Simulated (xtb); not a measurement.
**Si2H5O2 (SMILES O[SiH]O[SiH3]) at GFN1-xTB**

What is the vertical ionisation energy of Si2H5O2 at GFN1-xTB? 

Program for the calculation: xtb 6.7.1.

11 further runs of the same task are left out: 11 set aside as unsound or not needed.

## Step 1: The structure to begin with

Si2H5O2: 9 atoms, total charge 0, spin state doublet. SMILES: `O[SiH]O[SiH3]`. The coordinates come from a PBE0-D4/def2-TZVP relaxation. This is one conformer, not always the lowest.

Bond lengths: O1–Si2 1.642 Å, Si2–O3 1.636 Å, O3–Si4 1.637 Å, O1–H5 0.959 Å, Si2–H6 1.492 Å, Si4–H7 1.485 Å, Si4–H8 1.486 Å, Si4–H9 1.483 Å. Some angles: O1–Si2–O3 110.4°, Si2–O3–Si4 149.1°, O1–Si2–H6 104.3°, O3–Si2–H6 109.5°, Si2–O1–H5 118.3°, O3–Si4–H7 109.9°, O3–Si4–H8 110.2°, O3–Si4–H9 108.4°, H7–Si4–H8 109.2°, H7–Si4–H9 109.6°.

## Step 2: Energy and gradient at GFN1-xTB

in.coord reads:

```
$coord angs
    -1.7610000     0.4643000     1.9036000  O
    -0.1808000     0.3518000     1.4721000  Si
    -0.0446000     0.1150000    -0.1405000  O
     0.8142000    -0.4641000    -1.4079000  Si
    -2.3380000    -0.2769000     1.7118000  H
     0.3947000     1.6812000     1.8302000  H
     1.7627000     0.5713000    -1.8902000  H
     1.5750000    -1.6749000    -1.0027000  H
    -0.1337000    -0.8141000    -2.4937000  H
$end
```

On the command line:

```bash
$ xtb in.coord --grad --json --gfn 1 -u 1 | tee xtb.out
```

The program printed:

```text
* xtb version 6.7.1
[...]
          :  # basis functions                  38          :
[...]
          :  # electrons                        25          :
[...]
          :  Hamiltonian                  GFN1-xTB          :
[...]
          :  net charge                          0          :
          :  unpaired electrons                  1          :
[...]
   *** convergence criteria satisfied after 11 iterations ***
[...]
         ::                     SUMMARY                     ::
         :::::::::::::::::::::::::::::::::::::::::::::::::::::
         :: total energy             -15.958437555839 Eh    ::
         :: gradient norm              0.052983881614 Eh/a0 ::
         :: HOMO-LUMO gap              3.614735698370 eV    ::
         ::.................................................::
         :: SCC energy               -16.050570801698 Eh    ::
         :: -> electrostatic           0.062425057871 Eh    ::
         :: repulsion energy           0.094820143720 Eh    ::
         :: dispersion energy         -0.002686897862 Eh    ::
         :: halogen bond corr.         0.000000000000 Eh    ::
         :: add. restraining           0.000000000000 Eh    ::
         :: total charge              -0.000000000000 e     ::
         :::::::::::::::::::::::::::::::::::::::::::::::::::::
[...]
        13        1.0000           -0.3072737              -8.3613 (HOMO)
        14                         -0.1744346              -4.7466 (LUMO)
[...]
     #   Z sym  total        # sym  WBO       # sym  WBO       # sym  WBO
 ---------------------------------------------------------------------------
     1   8 O    2.237 --     2 Si   1.370     5 H    0.829
     2  14 Si   3.696 --     1 O    1.370     3 O    1.188     6 H    0.969
     3   8 O    2.558 --     4 Si   1.317     2 Si   1.188
     4  14 Si   4.250 --     3 O    1.317     9 H    0.940     7 H    0.940
                             8 H    0.940
     5   1 H    0.900 --     1 O    0.829
     6   1 H    1.006 --     2 Si   0.969
     7   1 H    0.990 --     4 Si   0.940
     8   1 H    0.989 --     4 Si   0.940
     9   1 H    0.991 --     4 Si   0.940
 ---------------------------------------------------------------------------
[...]
          | TOTAL ENERGY              -15.958437555839 Eh   |
          | GRADIENT NORM               0.052983881614 Eh/α |
          | HOMO-LUMO GAP               3.614735698370 eV   |
           -------------------------------------------------
[...]
```

Standard error:

```text
normal termination of xtb
```

It took 0.08 s on 1 thread of Intel Xeon Platinum 8375C at 2.90GHz (Ice Lake), shared host.

## Step 3: The singlet cation, same level

mol.coord reads:

```
$coord
     -3.327807705466      0.877399839664      3.597282650838  o
     -0.341662483332      0.664805650643      2.781865828062  si
     -0.084281785158      0.217318504332     -0.265506520510  o
      1.538615010670     -0.877021894439     -2.660545410861  si
     -4.418179679375     -0.523265163909      3.234833180134  h
      0.745874901390      3.177007560721      3.458576753290  h
      3.331020239878      1.079600534999     -3.571960320768  h
      2.976318646286     -3.165102286136     -1.894828385162  h
     -0.252656382862     -1.538426038058     -4.712410036979  h
$end
```

On the command line:

```bash
$ xtb --chrg 1 --gfn 1 --grad -- mol.coord > run.log
```

The program printed:

```text
* xtb version 6.7.1
[...]
          :  # basis functions                  38          :
[...]
          :  # electrons                        24          :
[...]
          :  Hamiltonian                  GFN1-xTB          :
[...]
          :  net charge                          1          :
          :  unpaired electrons                  0          :
[...]
   *** convergence criteria satisfied after 12 iterations ***
[...]
         ::                     SUMMARY                     ::
         :::::::::::::::::::::::::::::::::::::::::::::::::::::
         :: total energy             -15.530326434880 Eh    ::
         :: gradient norm              0.117441985575 Eh/a0 ::
         :: HOMO-LUMO gap              1.201728039878 eV    ::
         ::.................................................::
         :: SCC energy               -15.622459680735 Eh    ::
         :: -> electrostatic           0.128810284569 Eh    ::
         :: repulsion energy           0.094820143717 Eh    ::
         :: dispersion energy         -0.002686897862 Eh    ::
         :: halogen bond corr.         0.000000000000 Eh    ::
         :: add. restraining           0.000000000000 Eh    ::
         :: total charge               1.000000000014 e     ::
         :::::::::::::::::::::::::::::::::::::::::::::::::::::
[...]
        12        2.0000           -0.5950923             -16.1933 (HOMO)
        13                         -0.5509296             -14.9916 (LUMO)
[...]
     #   Z sym  total        # sym  WBO       # sym  WBO       # sym  WBO
 ---------------------------------------------------------------------------
     1   8 o    2.378 --     2 si   1.539     5 h    0.763
     2  14 si   4.055 --     1 o    1.539     3 o    1.485     6 h    0.880
     3   8 o    2.613 --     2 si   1.485     4 si   1.047
     4  14 si   3.946 --     3 o    1.047     7 h    0.930     8 h    0.929
                             9 h    0.928
     5   1 h    0.812 --     1 o    0.763
     6   1 h    0.966 --     2 si   0.880
     7   1 h    0.992 --     4 si   0.930
     8   1 h    0.991 --     4 si   0.929
     9   1 h    0.993 --     4 si   0.928
 ---------------------------------------------------------------------------
[...]
          | TOTAL ENERGY              -15.530326434880 Eh   |
          | GRADIENT NORM               0.117441985575 Eh/α |
          | HOMO-LUMO GAP               1.201728039878 eV   |
           -------------------------------------------------
[...]
```

Standard error:

```text
normal termination of xtb
```

Wall time 0.055 s (1 thread of Intel Xeon Platinum 8375C at 2.90GHz (Ice Lake), shared host).

## Step 4: Summary of results

At GFN1-xTB:

| quantity | value |
| --- | --- |
| doublet Si2H5O2: total energy | -15.95844 Eh |
| doublet Si2H5O2: dipole moment | 1.66 D |
| doublet Si2H5O2: HOMO energy (partly filled) | -8.36 eV |
| doublet Si2H5O2: LUMO energy | -4.75 eV |
| doublet Si2H5O2: dispersion energy | -7.05 kJ/mol |
| doublet Si2H5O2: largest force on an atom | 1.725 eV/Å |
| singlet cation: total energy | -15.53033 Eh |
| singlet cation: HOMO energy | -16.19 eV |
| singlet cation: LUMO energy | -14.99 eV |
| singlet cation: HOMO–LUMO gap | 1.20 eV |
| singlet cation: dispersion energy | -7.05 kJ/mol |
| singlet cation: largest force on an atom | 3.662 eV/Å |
| vertical ionisation energy (to the singlet cation) | 11.649 eV |

What this shows: The vertical ionisation energy comes to 11.65 eV (269 kcal/mol). The largest force (doublet Si2H5O2) is 1.73 eV/Å: the shape isn't a stationary point for this species at this level. Only the singlet of the ionised species was computed; a triplet could lie lower. No empirical shift is applied, and without it xTB methods put this difference several eV too high. Mulliken charges (singlet cation) run from -0.42 on O1 to +0.79 on Si2.
